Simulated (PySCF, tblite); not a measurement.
# C4H11BOSi: geometry, infrared bands and NMR shifts

Aim: predict the infrared bands and NMR shifts of C4H11BOSi (`C=C(BO[SiH3])CC`).

Programs: tblite 0.8.0 and PySCF 2.14.0, with density-fitted response routines of our own. Each step states its level of theory. These are calculated values for one molecule in the gas phase, unless marked as measured. Atoms are numbered from 0 throughout.

## Step 1: The starting structure

18 atoms, charge 0, multiplicity 1; geometry from: force field or distance geometry start.

Bonds of the start (Å): C0–C1 1.35, C1–B2 1.59, B2–O3 1.48, O3–Si4 1.73, C1–C5 1.51, C5–C6 1.52, C0–H7 1.08, C0–H8 1.09, B2–H9 1.18, Si4–H10 1.47, Si4–H11 1.47, Si4–H12 1.47, C5–H13 1.12, C5–H14 1.12, C6–H15 1.11, C6–H16 1.11, C6–H17 1.11.

## Step 2: Optimising the geometry with GFN2-xTB

The job: settings as JSON, then the geometry in Å.

```
{"job": {"kind": "relax", "xc": "GFN2-xTB", "basis": "xTB"}, "charge": 0, "multiplicity": 1}
C     -0.917100    -1.673900     1.209800
C     -0.405600    -0.686500     0.451200
B      0.909800    -0.977700    -0.386000
O      1.467900     0.064400    -1.268300
Si     2.737600     0.784600    -0.347600
C     -1.095100     0.649800     0.368500
C     -2.096700     0.671300    -0.778100
H     -0.452200    -2.645600     1.273500
H     -1.831700    -1.511500     1.780100
H      1.368500    -2.060200    -0.391800
H      2.210800     1.359500     0.892700
H      3.774000    -0.213100    -0.046000
H      3.334700     1.866300    -1.143000
H     -0.340000     1.457500     0.209700
H     -1.619800     0.887900     1.325700
H     -2.594800     1.662400    -0.806900
H     -2.873500    -0.106400    -0.613000
H     -1.585500     0.477400    -1.742100
```

On the command line:

```console
$ OMP_NUM_THREADS=1 python probes_run.py task.json out
```

The driver reads the jobs from task.json and runs them one after another.

The log of the run:

```text
step      E/eV     max force
  0    -577.94876    3.685
  1    -578.23779    2.416
  2    -578.38072    1.441
  3    -578.42773    0.877
  4    -578.47815    0.493
  5    -578.49703    0.444
  6    -578.53752    0.481
  7    -578.57102    0.457
  8    -578.59720    0.396
  9    -578.61723    0.409
 10    -578.63892    0.457
 11    -578.66222    0.464
 12    -578.69009    0.425
 13    -578.71860    0.437
 14    -578.74525    0.358
 15    -578.77147    0.342
 16    -578.79217    0.278
 17    -578.80174    0.194
 18    -578.80860    0.197
 19    -578.81741    0.228
 20    -578.82753    0.346
 21    -578.83584    0.337
 22    -578.84472    0.253
 23    -578.85041    0.158
 24    -578.85460    0.153
 25    -578.85979    0.168
 26    -578.86388    0.144
 27    -578.86646    0.128
 28    -578.86818    0.091
 29    -578.86972    0.100
 30    -578.87127    0.112
 31    -578.87270    0.098
 32    -578.87396    0.097
 33    -578.87520    0.098
 34    -578.87649    0.111
 35    -578.87770    0.095
 36    -578.87875    0.071
 37    -578.87951    0.056
 38    -578.88005    0.052
 39    -578.88047    0.054
 40    -578.88087    0.052
 41    -578.88125    0.046
 42    -578.88165    0.051
 43    -578.88210    0.066
 44    -578.88266    0.069
 45    -578.88336    0.064
 46    -578.88428    0.086
 47    -578.88552    0.099
 48    -578.88697    0.107
 49    -578.88819    0.087
 50    -578.88889    0.059
 51    -578.88928    0.049
 52    -578.88959    0.049
 53    -578.89000    0.054
 54    -578.89053    0.065
 55    -578.89115    0.064
 56    -578.89177    0.059
 57    -578.89233    0.055
 58    -578.89289    0.055
 59    -578.89360    0.068
 60    -578.89468    0.099
 61    -578.89634    0.114
 62    -578.89843    0.102
 63    -578.90049    0.116
 64    -578.90226    0.101
 65    -578.90336    0.084
 66    -578.90410    0.060
 67    -578.90475    0.055
 68    -578.90536    0.053
 69    -578.90564    0.049
 70    -578.90605    0.046
 71    -578.90641    0.044
 72    -578.90685    0.047
 73    -578.90727    0.048
 74    -578.90769    0.047
 75    -578.90809    0.051
 76    -578.90849    0.050
 77    -578.90888    0.044
 78    -578.90925    0.038
 79    -578.90953    0.029
 80    -578.90972    0.029
 81    -578.90985    0.026
 82    -578.90996    0.025
 83    -578.91009    0.030
 84    -578.91026    0.035
 85    -578.91050    0.035
 86    -578.91082    0.040
 87    -578.91116    0.039
 88    -578.91149    0.041
 89    -578.91180    0.045
 90    -578.91216    0.048
 91    -578.91258    0.052
 92    -578.91302    0.049
 93    -578.91339    0.048
 94    -578.91378    0.049
 95    -578.91432    0.058
 96    -578.91518    0.080
 97    -578.91635    0.089
 98    -578.91762    0.092
 99    -578.91845    0.089
100    -578.91985    0.090
101    -578.92119    0.102
102    -578.92534    0.202
103    -578.92803    0.171
104    -578.93064    0.132
105    -578.93196    0.122
106    -578.93332    0.102
107    -578.93471    0.088
108    -578.93678    0.085
109    -578.93845    0.082
110    -578.93927    0.079
111    -578.94024    0.106
112    -578.94128    0.079
113    -578.94241    0.040
114    -578.94275    0.040
115    -578.94301    0.048
116    -578.94329    0.039
117    -578.94357    0.038
118    -578.94378    0.027
119    -578.94390    0.021
120    -578.94397    0.018
121    -578.94404    0.016
122    -578.94409    0.014
123    -578.94413    0.017
124    -578.94419    0.023
125    -578.94427    0.024
126    -578.94438    0.026
127    -578.94451    0.029
128    -578.94465    0.029
129    -578.94481    0.029
130    -578.94495    0.029
131    -578.94508    0.032
132    -578.94519    0.025
133    -578.94527    0.018
134    -578.94534    0.021
135    -578.94541    0.019
136    -578.94548    0.019
137    -578.94555    0.019
138    -578.94561    0.015
139    -578.94566    0.013
140    -578.94568    0.010
141    -578.94570    0.009
```

The steps of the relaxation: (not every step is listed)

```
step  energy from step 0 (eV)  largest force (eV/Å)
   0                   0.0000                3.6854
   1                  -0.2890                2.4158
   2                  -0.4320                1.4408
   3                  -0.4790                0.8769
   4                  -0.5294                0.4928
   5                  -0.5483                0.4435
   6                  -0.5888                0.4814
   7                  -0.6223                0.4572
   8                  -0.6484                0.3956
  20                  -0.8788                0.3462
  32                  -0.9252                0.0965
  44                  -0.9339                0.0689
  56                  -0.9430                0.0587
  68                  -0.9566                0.0530
  80                  -0.9610                0.0286
  92                  -0.9643                0.0491
 104                  -0.9819                0.1323
 116                  -0.9945                0.0389
 128                  -0.9959                0.0292
 136                  -0.9967                0.0188
 137                  -0.9968                0.0188
 138                  -0.9968                0.0150
 139                  -0.9969                0.0134
 140                  -0.9969                0.0105
 141                  -0.9969                0.0088
```

Close pairs (by a distance rule), those that changed most:

```
  bond  before (Å)  after (Å)  change (Å)
 B2–O3       1.475      1.319      -0.156
O3–Si4       1.726      1.606      -0.119
C5–H13       1.117      1.092      -0.025
C5–H14       1.117      1.093      -0.024
C6–H16       1.112      1.088      -0.023
C6–H15       1.110      1.088      -0.022
C6–H17       1.108      1.087      -0.021
 C0–C1       1.346      1.333      -0.013
```

The end geometry stands in the next job.

## Step 3: Vibrational analysis with GFN2-xTB

The job: settings as JSON, then the geometry in Å.

```
{"job": {"kind": "ir", "xc": "GFN2-xTB", "basis": "xTB"}, "charge": 0, "multiplicity": 1}
C     -1.292817    -1.885583     1.146552
C     -0.538415    -0.930658     0.603328
B      0.855384    -1.276336    -0.040142
O      1.734029    -0.346505    -0.362711
Si     2.510334     1.045867    -0.560871
C     -1.021623     0.497024     0.596541
C     -1.492201     0.892902    -0.803423
H     -0.981051    -2.916620     1.145637
H     -2.241929    -1.677345     1.619092
H      1.150281    -2.404006    -0.234110
H      2.388236     1.855140     0.654956
H      3.907271     0.693583    -0.817299
H      1.887826     1.711297    -1.705750
H     -0.204390     1.157833     0.894537
H     -1.843880     0.624694     1.305078
H     -1.814983     1.931778    -0.818604
H     -2.325331     0.264911    -1.112838
H     -0.685498     0.768340    -1.521629
```

The log of the run:

```text
mode    cm-1     km/mol
  1     -38.1      0.14
  2      41.5      0.77
  3      74.4      0.87
  4      89.0      0.57
  5     158.8      0.19
  6     183.0      0.84
  7     213.8      0.11
  8     247.3      1.11
  9     363.2      3.80
 10     454.3      2.13
 11     475.2      6.24
 12     604.0     70.51
 13     622.0    105.11
 14     688.5      1.37
 15     738.2     14.70
 16     764.6     23.28
 17     770.9    204.05
 18     788.9    239.46
 19     804.8     52.60
 20     829.8      0.56
 21     840.5    481.53
 22     919.5     26.57
 23     939.1      1.78
 24    1032.2      1.30
 25    1078.0      8.72
 26    1085.1      4.71
 27    1110.1     39.62
 28    1227.7      6.01
 29    1259.1      1.74
 30    1314.6      3.64
 31    1400.0    750.93
 32    1406.7     15.85
 33    1417.3     24.41
 34    1483.8      7.13
 35    1497.9      2.11
 36    1505.2      1.41
 37    1662.9     17.47
 38    2225.0    369.36
 39    2246.3    398.06
 40    2268.9    109.72
 41    2520.8    201.89
 42    2959.9     45.69
 43    2973.4     33.98
 44    3027.0     45.71
 45    3030.6     41.81
 46    3042.1     30.10
 47    3065.0     48.37
 48    3111.9     42.36
```

Which atoms move in the most intense modes:

```
cm⁻¹  km/mol                                   atoms
 771   204.1                      H12 53 %, H10 25 %
 789   239.5            H11 40 %, H10 30 %, H12 12 %
 840   481.5  H11 24 %, H10 23 %, Si4 20 %, H12 19 %
1400   750.9                        O3 48 %, B2 43 %
2225   369.4                                H10 84 %
2246   398.1                      H12 57 %, H11 39 %
2269   109.7            H11 50 %, H12 36 %, H10 13 %
2521   201.9                                 H9 92 %
```

## Step 4: Shielding tensors: PBE0/pcSseg-1

Same as in step 3 but for these lines:

```diff
@@ -1,2 +1,2 @@
-{"job": {"kind": "ir", "xc": "GFN2-xTB", "basis": "xTB"}, "charge": 0, "multiplicity": 1}
+{"job": {"kind": "nmr", "xc": "PBE0", "basis": "pcSseg-1"}, "charge": 0, "multiplicity": 1}
 C     -1.292817    -1.885583     1.146552
```

Level: GIAO PBE0/pcSseg-1 NMR shielding, non-relativistic, gas phase.

The log of the run:

```text
coarse grid: 14960 points
cycle   1  E = -548.0237086298  dE =  6.621e-01  |g| = 7.309e-01  |ddm| = 3.645e+00
cycle   2  E = -547.8895645314  dE =  1.341e-01  |g| = 1.116e+00  |ddm| = 1.434e+00
cycle   3  E = -548.1250023139  dE = -2.354e-01  |g| = 1.274e-01  |ddm| = 9.888e-01
cycle   4  E = -548.1283444906  dE = -3.342e-03  |g| = 4.020e-02  |ddm| = 1.331e-01
cycle   5  E = -548.1287289698  dE = -3.845e-04  |g| = 1.323e-02  |ddm| = 3.935e-02
cycle   6  E = -548.1287694040  dE = -4.043e-05  |g| = 4.527e-03  |ddm| = 1.358e-02
cycle   7  E = -548.1287744433  dE = -5.039e-06  |g| = 7.035e-04  |ddm| = 4.343e-03
final grid: 138272 points
cycle   8  E = -548.1811079946  dE = -4.644e-05  |g| = 1.055e-02  |ddm| = 3.164e-02
cycle   9  E = -548.1810871166  dE =  2.088e-05  |g| = 1.487e-02  |ddm| = 1.889e-02
cycle  10  E = -548.1811325841  dE = -4.547e-05  |g| = 1.580e-03  |ddm| = 1.100e-02
cycle  11  E = -548.1811330961  dE = -5.120e-07  |g| = 2.419e-04  |ddm| = 1.327e-03
cycle  12  E = -548.1811331082  dE = -1.208e-08  |g| = 6.388e-05  |ddm| = 2.537e-04
cycle  13  E = -548.1811331091  dE = -9.017e-10  |g| = 3.054e-05  |ddm| = 9.785e-05
converged SCF energy = -548.1811331091

GIAO shielding tensors (ppm)
atom      isotropic    diamagn.    paramagn.     s11        s22        s33       span
  0 C       40.828     252.858    -212.030    -79.539     52.436    149.588    229.127
  1 C       21.809     263.576    -241.767    -90.209    -13.566    169.202    259.411
  2 B       58.596     195.266    -136.670     25.513     54.614     95.663     70.150
  3 O      192.212     394.839    -202.627     52.474    118.800    405.362    352.887
  4 Si     397.259     879.547    -482.288    356.455    373.275    462.048    105.593
  5 C      152.526     248.105     -95.579    141.493    148.161    167.925     26.432
  6 C      167.006     249.588     -82.582    154.214    162.447    184.356     30.141
  7 H       25.544      31.023      -5.479     22.136     25.122     29.374      7.238
  8 H       25.214      31.439      -6.226     21.011     25.094     29.535      8.524
  9 H       26.449      30.791      -4.342     24.281     26.936     28.129      3.848
 10 H       26.259      29.888      -3.629     22.841     25.592     30.343      7.503
 11 H       26.284      27.823      -1.539     22.748     24.840     31.265      8.518
 12 H       26.353      29.822      -3.468     23.178     25.816     30.066      6.887
 13 H       29.227      33.956      -4.729     26.045     28.167     33.468      7.424
 14 H       29.658      32.832      -3.174     25.981     28.254     34.738      8.757
 15 H       30.429      30.427       0.002     26.859     27.067     37.361     10.502
 16 H       30.911      31.084      -0.173     26.950     29.207     36.577      9.628
 17 H       30.698      33.028      -2.330     26.189     30.725     35.179      8.990
```

Wall time 49 s (1 thread of Arm Neoverse N1, shared host); peak memory 0.82 GiB.

The references, computed at this level on geometries of the same kind, shield at (ppm): 1H TMS 31.72, 13C TMS 186.9, 29Si TMS 349.2, 17O H2O 336.1, 11B BF3·OEt2 100.1. Their shielding less the atom's gives the shift. The references are single molecules in the gas phase, so shifts against H2O, NH3, PH3, H3PO4 or CFCl3 are not on the usual liquid scales and can be off by tens of ppm. Atoms listed in one row are averaged.

```
        atoms                         environment  σ (ppm)  δ (ppm)  δ scaled to CDCl3
           C1     fully substituted alkene carbon     21.8    165.1              159.2
           C0                terminal =CH2 carbon     40.8    146.1              140.7
           C5                     allylic sp3 CH2    152.5     34.4               31.7
           C6                       methyl carbon    167.0     19.9               17.5
           H8  hydrogen on a terminal =CH2 carbon    25.21     6.50               6.24
           H7  hydrogen on a terminal =CH2 carbon    25.54     6.17               5.93
H10, H11, H12   hydrogen on a silicon bonded to O    26.30     5.42                  –
           H9  hydrogen on a boron bonded to C, O    26.45     5.27                  –
     H13, H14      hydrogen on an allylic sp3 CH2    29.44     2.27               2.25
H15, H16, H17         hydrogen on a methyl carbon    30.68     1.04               1.08
           B2             boron bonded to C, O, H     58.6     41.5                  –
           O3              oxygen bonded to B, Si    192.2    143.9                  –
          Si4            silicon bonded to O, 3 H    397.3    -48.1                  –
```

The scaled column applies a straight-line fit of computed shieldings to shifts measured in CDCl3 (root-mean-square error 0.16 ppm for H, 1.9 ppm for C).

Charges from the same density, by scheme (e):

```
atoms  Mulliken    IAO  Hirshfeld  ESP fit
   C0     -0.07  -0.27      -0.08    -0.45
   C1     -0.50  -0.13      -0.07    -0.19
   B2      0.50   0.26       0.19     0.47
   O3     -0.54  -0.61      -0.23    -0.39
  Si4      0.67   0.89       0.41     0.57
   C5     -0.18  -0.25      -0.07     0.28
   C6     -0.28  -0.41      -0.12    -0.39
```

Mayer bond orders: C0–C1 1.95, C1–B2 0.93, B2–O3 1.17, O3–Si4 0.91, C1–C5 1.02, C5–C6 1.04.

## Step 5: Outcome

```
                                                              quantity                                   value
                             strongest single infrared mode (GFN2-xTB)                   1400 cm⁻¹, 751 km/mol
                                          zero-point energy (GFN2-xTB)                           86.6 kcal/mol
                                13C shifts against TMS (PBE0/pcSseg-1)            165.1, 146.1, 34.4, 19.9 ppm
1H shifts against TMS (PBE0/pcSseg-1, means over atoms taken as alike)  6.50, 6.17, 5.42, 5.27, 2.27, 1.04 ppm
                           11B shifts against BF3·OEt2 (PBE0/pcSseg-1)                                41.5 ppm
                                17O shifts against H2O (PBE0/pcSseg-1)                               143.9 ppm
                               29Si shifts against TMS (PBE0/pcSseg-1)                               -48.1 ppm
```

The optimisation took 141 steps and gained 0.997 eV; among the close pairs (by a distance rule), B2–O3 changed most, from 1.475 to 1.319 Å. The lowest mode is imaginary (38i cm⁻¹), so the xTB geometry is not a minimum. The strongest single mode, at 1400 cm⁻¹, moves mainly O3 and B2. Unscaled tight-binding wavenumbers are off by several per cent, some by more. Its intensities can rank the bands wrongly. At PBE0/pcSseg-1: The largest span, 353 ppm, is at O3, where the paramagnetic term is -203 ppm.
